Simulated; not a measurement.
# HfTa4F: what a guessed cell relaxes into, part 3 of 3

Aim: relax a trial structure of HfTa4F and see where it ends.

DFT PBE, scalar-relativistic, plane waves, PAW. Earlier steps stand in the parts before.

## Step 5: Spin check on a coarse mesh

Input file input.yaml:

```yaml
crystal:
  lattice:
    - [4.8800787811, 0.0, 0.0]
    - [0.0, 4.9879342726, 0.0]
    - [0.0, 0.0, 7.467476192]
  atoms:
    - { symbol: Hf, position: [0.0, 0.0, 0.5] }
    - { symbol: Ta, position: [0.5, 0.5, 0.5], spin: 1.0 }
    - { symbol: Ta, position: [0.0, 0.5, 0.8393160584], spin: 1.0 }
    - { symbol: Ta, position: [0.0, 0.5, 0.1606839416], spin: 1.0 }
    - { symbol: Ta, position: [0.0, 0.5, 0.5], spin: 1.0 }
    - { symbol: F, position: [0.0, 0.0, 0.0] }
basis:
  ecutwfc: 420
kpoints:
  mp_grid: { grid: [4, 4, 4] }
hamiltonian:
  xc: pbe
scf:
  occupations: { method: gaussian, width: 0.1 }
  lower_state_search: "off"
output:
  forces: true
  stress: true
  eigenvalues: true
  populations: true
magnetization:
  spin_polarized: true
```

Launch:

```console
$ dft run input.yaml --threads 1 --pin off --max-ram 2560MiB --backend cpu --events-out ev --progress --plain --runs-dir out
```

The log of the run, shortened:

```text
[...]
SCF converged after 24 iterations
Magnetization: 0.1977 μB (42.5989 up, 42.4011 down)
Absolute magnetization: 0.2299 μB (∫|ρ↑−ρ↓|, with the PAW one-centre terms)
Spin contamination: 0.0189 ħ² per cell (⟨S²⟩ above its minimum at these occupations)
[...]
        0.000000       0.000000      -0.124240
  P = ⅓ Tr σ = -0.4199 GPa (-4.199 kbar)
--- Band table (eV; the first three rows and the last of 54) ---
[...]
--- Löwdin populations: 6 sites ---
  site symbol       q [e]    m [muB]
     0     Hf     25.7329    -0.0038
     1     Ta     12.8032     0.1877
     2     Ta     12.5779     0.0042
     3     Ta     12.5779     0.0042
     4     Ta     13.3503    -0.0018
     5      F      7.5500    -0.0013
  spilling = 0.004799 (of n_electrons = 85.000000)
```

It took 1.7 min on 1 thread of Arm Neoverse V1, shared host; peak memory 0.67 GiB.

Per atom:

```csv
atom,moment in the atom's sphere (μB),Löwdin electrons
Hf1,0.00,25.73
Ta2,0.09,12.80
Ta3,0.00,12.58
Ta4,0.00,12.58
Ta5,0.00,13.35
F6,0.00,7.55
```

The Löwdin counts miss 0.41 of the 85 electrons, which the atomic orbitals do not span, so they are no charges.

The same cell is solved with trial moments on Ta. The largest site moment that stays is 0.09 μB and the cell's total 0.20 μB. The workflow keeps spin only above 0.25 μB on a site, so the next run goes without spin.

## Step 6: Full relaxation

The end of the coarse run is made exact in the group found at a tolerance of 0.06 Å and reduced to its primitive cell.

Input file input.yaml:

```yaml
crystal:
  lattice:
    - [4.8800787811, 0.0, 0.0]
    - [0.0, 4.9879342726, 0.0]
    - [0.0, 0.0, 7.467476192]
  atoms:
    - { symbol: Hf, position: [0.0, 0.0, 0.5] }
    - { symbol: Ta, position: [0.5, 0.5, 0.5] }
    - { symbol: Ta, position: [0.0, 0.5, 0.8393160584] }
    - { symbol: Ta, position: [0.0, 0.5, 0.1606839416] }
    - { symbol: Ta, position: [0.0, 0.5, 0.5] }
    - { symbol: F, position: [0.0, 0.0, 0.0] }
basis:
  ecutwfc: 420
kpoints:
  mp_grid: { grid: [8, 8, 6] }
hamiltonian:
  xc: pbe
scf:
  occupations: { method: gaussian, width: 0.1 }
output:
  forces: true
  stress: true
  eigenvalues: true
relax:
  adjacent_minimum: "off"
  f_tol: 0.01
  max_steps: 80
  cell: { stress_tol: 0.05 }
```

Launch:

```console
$ dft run input.yaml --threads 1 --pin off --max-ram 2560MiB --backend cpu --events-out ev --progress --plain --runs-dir out
```

The log of the run:

```text
Warning: RAYON_NUM_THREADS=1 ignored (pool sized by the plan → 1); use --threads N
[... 10 set-up lines as earlier in the session ...]
Crystal: 6 atoms, lattice volume = 181.770 Å³
Basis set: ecut = 420 eV, 3549 PW (Γ), exchange–correlation on 72×72×100 points (8 copies of the dense FFT grid, shifted against one another)
Bands: 51, of which v1, the nominal top of the filled ones, is band 43 counted from 1 (42 counted from 0)
[... 1 set-up line as earlier in the session ...]
Space group: Pmmm (ITA 47), of the structure as read, at distance tolerance 5.7e-5 Å
k-points: 100 of 384
[... 10 set-up lines as earlier in the session ...]
SCF iter   1: F=—  HF=-56245.405261 eV  |F-HF|=—  |Δ(HF+E_count)|=         —  Δρ=2.09e-2  dr2=3.82e0  ethr=1.77e-3  ⟨swp⟩=6.0  Hψ=19480  notcnv=0
preconditioner: auto → LDOS  [metal: Δε(μ)=0.004 eV  Ē_g=6.889 eV  σ=0.100 eV  W_gap=0.02  n_scr=36 (ndim 8)  ℏωp=18.1 eV  f_vac=0.145  D(μ)=7.70/eV (n_scr^D=58)  β→1.0]
SCF iter   2: F=—  HF=-56245.163569 eV  |F-HF|=—  |Δ(HF+E_count)|=   2.42e-1  Δρ=6.83e-3  dr2=1.91e-1  ethr=1.77e-3  ⟨swp⟩=2.9  Hψ=7682  notcnv=0  defer=201
SCF iter   3: F=—  HF=-56245.153942 eV  |F-HF|=—  |Δ(HF+E_count)|=   9.63e-3  Δρ=2.46e-3  dr2=2.73e-2  ethr=2.24e-4  ⟨swp⟩=2.0  Hψ=7728  notcnv=0  defer=215
SCF iter   4: F=—  HF=-56245.150851 eV  |F-HF|=—  |Δ(HF+E_count)|=   3.09e-3  Δρ=7.66e-4  dr2=2.33e-3  ethr=3.22e-5  ⟨swp⟩=2.0  Hψ=6793  notcnv=0  defer=207
SCF iter   5: F=—  HF=-56245.150454 eV  |F-HF|=—  |Δ(HF+E_count)|=   3.97e-4  Δρ=3.58e-4  dr2=5.04e-4  ethr=2.74e-6  ⟨swp⟩=2.0  Hψ=8754  notcnv=0  defer=207
SCF iter   6: F=—  HF=-56245.150379 eV  |F-HF|=—  |Δ(HF+E_count)|=   7.45e-5  Δρ=1.22e-4  dr2=6.12e-5  ethr=5.94e-7  ⟨swp⟩=2.0  Hψ=8741  notcnv=0  defer=207
SCF iter   7: F=—  HF=-56245.150428 eV  |F-HF|=—  |Δ(HF+E_count)|=   4.90e-5  Δρ=3.56e-5  dr2=4.12e-6  ethr=7.20e-8  ⟨swp⟩=2.0  Hψ=6285  notcnv=0  defer=195
SCF iter   8: F=—  HF=-56245.150429 eV  |F-HF|=—  |Δ(HF+E_count)|=   6.65e-7  Δρ=1.38e-5  dr2=4.45e-7  ethr=4.85e-9  ⟨swp⟩=2.0  Hψ=6366  notcnv=0  defer=195
SCF iter   9: F=-56245.150429 eV  HF=-56245.150429 eV  |F-HF|=1.48e-8  |Δ(HF+E_count)|=   1.00e-7  Δρ=4.14e-6  dr2=2.04e-8  ethr=1.18e-10  ⟨swp⟩=12.2  Hψ=22859  notcnv=0
SCF 1 converged in 9 iterations: F = -56245.150429 eV  dr2 = 2.04e-8
relax step   1: F+E_penalty+E_count = -56245.15042889 eV  Δ(F+E_penalty+E_count) = +0.000e0 eV  max|allowed force component| = 2.306e-2 eV/Å  Δτ_max = 0.0000 Å  P = +0.114 GPa  Ω = 181.770 Å³  (9 SCF iters, dr2 threshold 1.00e-7 eV, accepted)
Crystal: 6 atoms, lattice volume = 182.355 Å³
Basis set: ecut = 420 eV, 3557 PW (Γ), exchange–correlation on 72×72×100 points (8 copies of the dense FFT grid, shifted against one another)
[... 2 set-up lines as earlier in the session ...]
iter 1 solved again at ethr=2.21e-5 eV; its pass at ethr=3.10e-3 eV (dr2=1.88e-2 eV) is discarded
SCF iter   1: F=—  HF=-56245.152404 eV  |F-HF|=—  |Δ(HF+E_count)|=         —  Δρ=1.36e-3  dr2=1.93e-2  ethr=2.21e-5  ⟨swp⟩=2.4  Hψ=22755  notcnv=0
preconditioner: auto → LDOS  [metal: Δε(μ)=0.004 eV  Ē_g=6.775 eV  σ=0.100 eV  W_gap=0.02  n_scr=36 (ndim 8)  ℏωp=18.0 eV  f_vac=0.138  D(μ)=7.83/eV (n_scr^D=58)  β→1.0]
SCF iter   2: F=—  HF=-56245.150834 eV  |F-HF|=—  |Δ(HF+E_count)|=   1.57e-3  Δρ=6.48e-4  dr2=7.20e-4  ethr=2.21e-5  ⟨swp⟩=2.0  Hψ=6440  notcnv=0
SCF iter   3: F=—  HF=-56245.150790 eV  |F-HF|=—  |Δ(HF+E_count)|=   4.43e-5  Δρ=3.52e-4  dr2=2.69e-4  ethr=8.47e-7  ⟨swp⟩=2.0  Hψ=8652  notcnv=0
SCF iter   4: F=—  HF=-56245.150806 eV  |F-HF|=—  |Δ(HF+E_count)|=   1.62e-5  Δρ=1.02e-4  dr2=2.83e-5  ethr=3.16e-7  ⟨swp⟩=2.0  Hψ=5844  notcnv=0
SCF iter   5: F=—  HF=-56245.150805 eV  |F-HF|=—  |Δ(HF+E_count)|=   1.37e-6  Δρ=2.22e-5  dr2=1.02e-6  ethr=3.33e-8  ⟨swp⟩=2.0  Hψ=7131  notcnv=0
SCF iter   6: F=-56245.150804 eV  HF=-56245.150804 eV  |F-HF|=7.33e-9  |Δ(HF+E_count)|=   7.45e-7  Δρ=7.00e-6  dr2=1.17e-7  ethr=4.01e-10  ⟨swp⟩=7.4  Hψ=21955  notcnv=0
SCF 2 converged in 6 iterations: F = -56245.150804 eV  dr2 = 1.17e-7
relax step   2: F+E_penalty+E_count = -56245.15080417 eV  Δ(F+E_penalty+E_count) = -3.753e-4 eV  max|allowed force component| = 1.561e-2 eV/Å  Δτ_max = 0.0013 Å  P = -0.047 GPa  Ω = 182.355 Å³  energy of the carried Pulay correction = -3.621e-4 eV  (6 SCF iters, dr2 threshold 3.41e-7 eV, accepted)
Crystal: 6 atoms, lattice volume = 182.182 Å³
iter 1 solved again at ethr=2.49e-6 eV; its pass at ethr=3.10e-3 eV (dr2=2.12e-3 eV) is discarded
SCF iter   1: F=—  HF=-56245.151075 eV  |F-HF|=—  |Δ(HF+E_count)|=         —  Δρ=4.37e-4  dr2=2.13e-3  ethr=2.49e-6  ⟨swp⟩=1.0  Hψ=18311  notcnv=0
preconditioner: auto → LDOS  [metal: Δε(μ)=0.010 eV  Ē_g=6.781 eV  σ=0.100 eV  W_gap=0.05  n_scr=36 (ndim 8)  ℏωp=18.0 eV  f_vac=0.138  D(μ)=7.74/eV (n_scr^D=58)  β→1.0]
SCF iter   2: F=—  HF=-56245.150949 eV  |F-HF|=—  |Δ(HF+E_count)|=   1.26e-4  Δρ=2.12e-4  dr2=1.12e-4  ethr=2.49e-6  ⟨swp⟩=2.0  Hψ=5858  notcnv=0
SCF iter   3: F=—  HF=-56245.150936 eV  |F-HF|=—  |Δ(HF+E_count)|=   1.34e-5  Δρ=8.75e-5  dr2=3.30e-5  ethr=1.32e-7  ⟨swp⟩=2.0  Hψ=7419  notcnv=0
SCF iter   4: F=—  HF=-56245.150973 eV  |F-HF|=—  |Δ(HF+E_count)|=   3.73e-5  Δρ=2.46e-5  dr2=2.93e-6  ethr=3.88e-8  ⟨swp⟩=2.0  Hψ=6660  notcnv=0
SCF iter   5: F=—  HF=-56245.150971 eV  |F-HF|=—  |Δ(HF+E_count)|=   2.20e-6  Δρ=5.11e-6  dr2=7.13e-8  ethr=3.45e-9  ⟨swp⟩=2.0  Hψ=7158  notcnv=0
SCF iter   6: F=-56245.150971 eV  HF=-56245.150971 eV  |F-HF|=2.39e-9  |Δ(HF+E_count)|=   2.64e-9  Δρ=1.57e-6  dr2=4.82e-9  ethr=3.28e-11  ⟨swp⟩=5.9  Hψ=18375  notcnv=0
SCF 3 converged in 6 iterations: F = -56245.150971 eV  dr2 = 4.82e-9
relax step   3: F+E_penalty+E_count = -56245.15097088 eV  Δ(F+E_penalty+E_count) = -1.667e-4 eV  max|allowed force component| = 5.679e-3 eV/Å  Δτ_max = 0.0004 Å  P = +0.007 GPa  Ω = 182.182 Å³  energy of the carried Pulay correction = -2.556e-4 eV  (6 SCF iters, dr2 threshold 2.79e-8 eV, accepted)
Initial wavefunctions: pseudopotential atomic-orbital guess (no wavefunctions were taken with the density)
iter 1 solved again at ethr=1.17e-7 eV; its pass at ethr=3.10e-3 eV (dr2=9.91e-5 eV) is discarded
SCF iter   1: F=—  HF=-56245.150935 eV  |F-HF|=—  |Δ(HF+E_count)|=         —  Δρ=5.53e-5  dr2=1.68e-7  ethr=1.17e-7  ⟨swp⟩=4.4  Hψ=33509  notcnv=0
preconditioner: auto → LDOS  [metal: Δε(μ)=0.008 eV  Ē_g=6.780 eV  σ=0.100 eV  W_gap=0.04  n_scr=36 (ndim 8)  ℏωp=18.0 eV  f_vac=0.138  D(μ)=7.74/eV (n_scr^D=58)  β→1.0]
SCF iter   2: F=—  HF=-56245.151227 eV  |F-HF|=—  |Δ(HF+E_count)|=   2.92e-4  Δρ=8.30e-6  dr2=8.04e-8  ethr=1.97e-10  ⟨swp⟩=3.0  Hψ=10424  notcnv=0
SCF iter   3: F=—  HF=-56245.151227 eV  |F-HF|=—  |Δ(HF+E_count)|=   1.87e-7  Δρ=2.75e-6  dr2=6.93e-9  ethr=9.46e-11  ⟨swp⟩=2.0  Hψ=7297  notcnv=0
SCF iter   4: F=—  HF=-56245.151227 eV  |F-HF|=—  |Δ(HF+E_count)|=   1.63e-7  Δρ=9.16e-7  dr2=1.17e-9  ethr=8.15e-12  ⟨swp⟩=2.0  Hψ=8924  notcnv=0
SCF iter   5: F=—  HF=-56245.151227 eV  |F-HF|=—  |Δ(HF+E_count)|=   6.32e-9  Δρ=1.96e-7  dr2=1.30e-10  ethr=1.38e-12  ⟨swp⟩=2.0  Hψ=8814  notcnv=0
SCF iter   6: F=-56245.151227 eV  HF=-56245.151227 eV  |F-HF|=2.91e-11  |Δ(HF+E_count)|=  2.11e-10  Δρ=7.39e-8  dr2=1.93e-11  ethr=1.00e-12  ⟨swp⟩=6.2  Hψ=17605  notcnv=0
SCF 4 converged in 6 iterations: F = -56245.151227 eV  dr2 = 1.93e-11
relax step   4: F+E_penalty+E_count = -56245.15122716 eV  Δ(F+E_penalty+E_count) = -2.563e-4 eV  max|allowed force component| = 5.711e-3 eV/Å  Δτ_max = 0.0000 Å  P = +0.010 GPa  Ω = 182.182 Å³  stress off target by 1.58e-2 GPa  SCF on the basis re-selected at this cell (its energy is not comparable with the rows above)  (6 SCF iters)
basis re-selected at this cell: Δ(F+E_penalty+E_count) = -2.563e-4 eV, ΔP = +0.002 GPa vs the last step (what re-selecting the basis moved, of the pressure what is left beyond the Pulay correction that the steps carried, after the strain that the cell walked since its last selection, with what the two solves' SCF thresholds leave and, on support functions, any second-order correction that the steps lacked; it is no measure of the basis error at this ecutwfc). This SCF's stress stands 1.58e-2 GPa from its target on what of the cell is left free (relax.cell.stress_tol is 5.00e-2 GPa) and its largest allowed force component is 5.71e-3 eV/Å (relax.f_tol is 1.00e-2 eV/Å): within both
SCF converged after 6 iterations
Free energy (F): -56245.151227 eV
Harris-Foulkes:  -56245.151227 eV  (|F-HF|=2.91e-11)
Internal energy: -56245.112512 eV  (E = F + TS)
E sigma→0 (E₀):  -56245.131869 eV
Entropy (-TS):   -0.038716 eV (-6.453 meV/atom)
Fermi energy:    8.409998 eV
--- Per-component energies (eV) ---
  E_band       = -1257.604313
  E_kinetic    = 2083.238882
  E_local      = -14389.398794  (includes V_loc(G=0)·N_el)
  E_nonlocal   = -1105.135472
  E_hartree    = 6208.699403
  E_xc         = -1242.409479
  E_vxc        = -1169.417738  (∫ρ·V_xc dr)
  E_paw        = -40714.587011  (= ΣΔE_a)
  E_vpaw       = 905.707288  (= ΣTr[D̂ρ^β])
  E_aug_tail   = 0.002613  (compensation charges beyond the density's cutoff)
  E_ewald      = -7085.522652
  E_smearing   = -0.038716  (= −TS)
  E_closure    = 0.000000  (closes the sum)
  Σ components = -56245.151227   (vs F -56245.151227, Δ=0.00e0)
--- Forces (eV/Å), atoms counted from 1 ---
  atom   1  Hf     0.00000000     0.00000000     0.00000000
  atom   2  Ta     0.00000000    -0.00000000     0.00000000
  atom   3  Ta    -0.00000000    -0.00000000    -0.00571062
  atom   4  Ta     0.00000000     0.00000000     0.00571062
  atom   5  Ta     0.00000000     0.00000000     0.00000000
  atom   6  F     -0.00000000    -0.00000000     0.00000000
  max |Σ_I F_I| component: 7.26e-29 eV/Å
--- Stress (GPa, compression-positive) ---
        0.007772      -0.000000       0.000000
       -0.000000       0.005284      -0.000000
        0.000000      -0.000000       0.015763
  P = ⅓ Tr σ = 0.0096 GPa (0.096 kbar)
--- Band table (eV; the first three rows and the last of 100) ---
  k-point 0: bands = ["-60.1454", "-59.9618", "-59.7481", "-57.9830", "-54.0806", "-27.1197", "-27.0804", "-26.8862", "-26.6874", "-26.6691", "-26.4897", "-26.3276", "-26.3049", "-25.9647", "-25.4082", "-24.2692", "-23.8753", "-22.7948", "-22.7102", "-22.0029", "-14.3216", "-4.1197", "-4.1196", "-4.0460", "-4.0448", "-4.0131", "-3.9909", "-3.9790", "2.6443", "3.1490", "3.7443", "4.4447", "4.9436", "4.9923", "5.3917", "5.4611", "5.5737", "6.5991", "7.2055", "7.3865", "7.4845", "7.7234", "7.9386", "8.9233", "9.5509", "9.6820", "9.7774", "9.8812", "10.5391", "10.9533", "11.2568"]
  k-point 1: bands = ["-60.1448", "-59.9625", "-59.7481", "-57.9829", "-54.0806", "-27.1799", "-27.0793", "-26.8847", "-26.6908", "-26.6711", "-26.4875", "-26.3047", "-26.3036", "-25.8670", "-25.4078", "-24.3346", "-23.8752", "-22.7949", "-22.7102", "-22.0029", "-14.3216", "-4.1197", "-4.1196", "-4.0460", "-4.0448", "-4.0131", "-3.9909", "-3.9790", "2.6971", "3.1433", "3.7701", "4.4432", "4.9454", "5.0899", "5.2890", "5.4773", "5.5039", "6.6336", "7.1118", "7.4654", "7.5855", "7.9611", "8.0224", "8.8796", "9.3351", "9.8272", "9.8296", "9.8678", "10.5282", "10.8215", "10.8342"]
  k-point 2: bands = ["-60.1437", "-59.9639", "-59.7480", "-57.9827", "-54.0806", "-27.2774", "-27.0771", "-26.8816", "-26.6974", "-26.6752", "-26.4832", "-26.3044", "-26.2805", "-25.6426", "-25.4071", "-24.4926", "-23.8751", "-22.7951", "-22.7102", "-22.0029", "-14.3215", "-4.1197", "-4.1196", "-4.0460", "-4.0448", "-4.0131", "-3.9909", "-3.9790", "2.7876", "3.1317", "3.8521", "4.4399", "4.9489", "5.1264", "5.3130", "5.3871", "5.5096", "6.6496", "6.9366", "7.6039", "8.0642", "8.1696", "8.5553", "8.8037", "8.8102", "9.4047", "9.7836", "9.9226", "10.0323", "10.4135", "10.5710"]
  k-point 99: bands = ["-60.1431", "-59.9643", "-59.7357", "-57.9944", "-54.0871", "-27.3119", "-26.8827", "-26.7047", "-26.6743", "-26.4957", "-26.2684", "-26.2628", "-26.2430", "-25.5073", "-24.9054", "-24.8986", "-24.6056", "-22.8145", "-22.7550", "-22.7318", "-14.3064", "-4.1201", "-4.1193", "-4.0473", "-4.0466", "-4.0219", "-4.0044", "-3.9997", "2.9152", "3.9849", "4.3181", "6.0316", "6.0638", "6.0649", "6.1312", "6.1933", "6.2946", "7.2198", "7.6797", "7.9926", "8.5418", "8.5446", "8.8443", "8.8461", "8.9575", "9.4882", "9.5907", "9.6076", "9.8144", "9.9466", "10.0453"]
--- Relaxed structure (3 steps of the walk, 3 accepted, 1 SCFs on fresh bases) ---
  F+E_penalty+E_count = -56245.15122716 eV   max|allowed force component| = 5.711e-3 eV/Å   (the final SCF, on the basis selected at the relaxed cell)
  cell:  # Å, volume = 182.1824 Å³
    - [4.881576031059154, 0.0, 0.0]
    - [0.0, 5.003525269941568, 0.0]
    - [0.0, 0.0, 7.458820427233607]
  atoms:
    - { symbol: Hf, position: [-2.4665712772995427e-36, 0.0, 0.49999999999999994] }
    - { symbol: Ta, position: [0.49999999999999994, 0.5, 0.49999999999999994] }
    - { symbol: Ta, position: [1.4799427663797256e-35, 0.5, 0.8390867200197015] }
    - { symbol: Ta, position: [9.866285109198171e-36, 0.5, 0.16091327998029842] }
    - { symbol: Ta, position: [1.72659989410968e-35, 0.5, 0.49999999999999994] }
    - { symbol: F, position: [1.2332856386497712e-35, 0.0, -1.2099158901537838e-21] }
```

It took 4.1 min on 1 thread of Arm Neoverse V1, shared host; peak memory 0.87 GiB.

The steps of the relaxation:

| step | energy from step 1 (eV/cell) | largest force component (eV/Å) | pressure (GPa) | volume (Å³) |
| --- | --- | --- | --- | --- |
| 1 | 0.0000 | 0.0231 | 0.11 | 181.77 |
| 2 | -0.0004 | 0.0156 | -0.05 | 182.35 |
| 3 | -0.0005 | 0.0057 | 0.01 | 182.18 |
| 4 | -0.0008 | 0.0057 | 0.01 | 182.18 |

Step 1 is the start. Step 4 repeats the geometry before it on a plane-wave basis chosen anew for that cell, so its energy need not be comparable with the rows above.

|  | before | after | change |
| --- | --- | --- | --- |
| a (Å) | 4.880 | 4.882 | 0.0 % |
| b (Å) | 4.988 | 5.004 | +0.3 % |
| c (Å) | 7.467 | 7.459 | -0.1 % |
| volume (Å³/atom) | 30.29 | 30.36 | +0.2 % |
| shortest distance (Å) | 2.400 | 2.400 | 0.0 % |
| space group (0.01 Å) | Pmmm | Pmmm | same |

Forces and stress were held to the start's 8 operations: a distortion of lower symmetry was not tested.

## Step 7: Outcome

The summary covers parts 1 to 3. Changes of volume or cell count from the first structure of part 1.

| quantity | value |
| --- | --- |
| symmetry at the end (tolerance 0.05 Å) | space group Pmmm (No. 47) |
| conventional cell | a = 4.882 Å, b = 5.004 Å, c = 7.459 Å, α = 90.00°, β = 90.00°, γ = 90.00° |
| volume | 30.36 Å³/atom |
| energy over the elements (uncorrected; H, N, O, F and Cl as molecules) | +1.80 eV/atom |
| gap on the mesh | none (metal) |

In words: The space group Pmmm (No. 47) is kept, and the volume per atom grows by 82.3 % from the first guess. With a positive formation energy it can't be a ground state. No finished test with a distortion of lower symmetry is shown, so the end may be a saddle point. The runs treat Hf, Ta without spin-orbit coupling. Some metallic runs here have no spin polarisation while others do, so their energies compare only roughly. Where forces pass 15 eV/Å atoms stand far too close, the PAW spheres overlap strongly and those numbers are rough. Other magnetic orders were not searched.
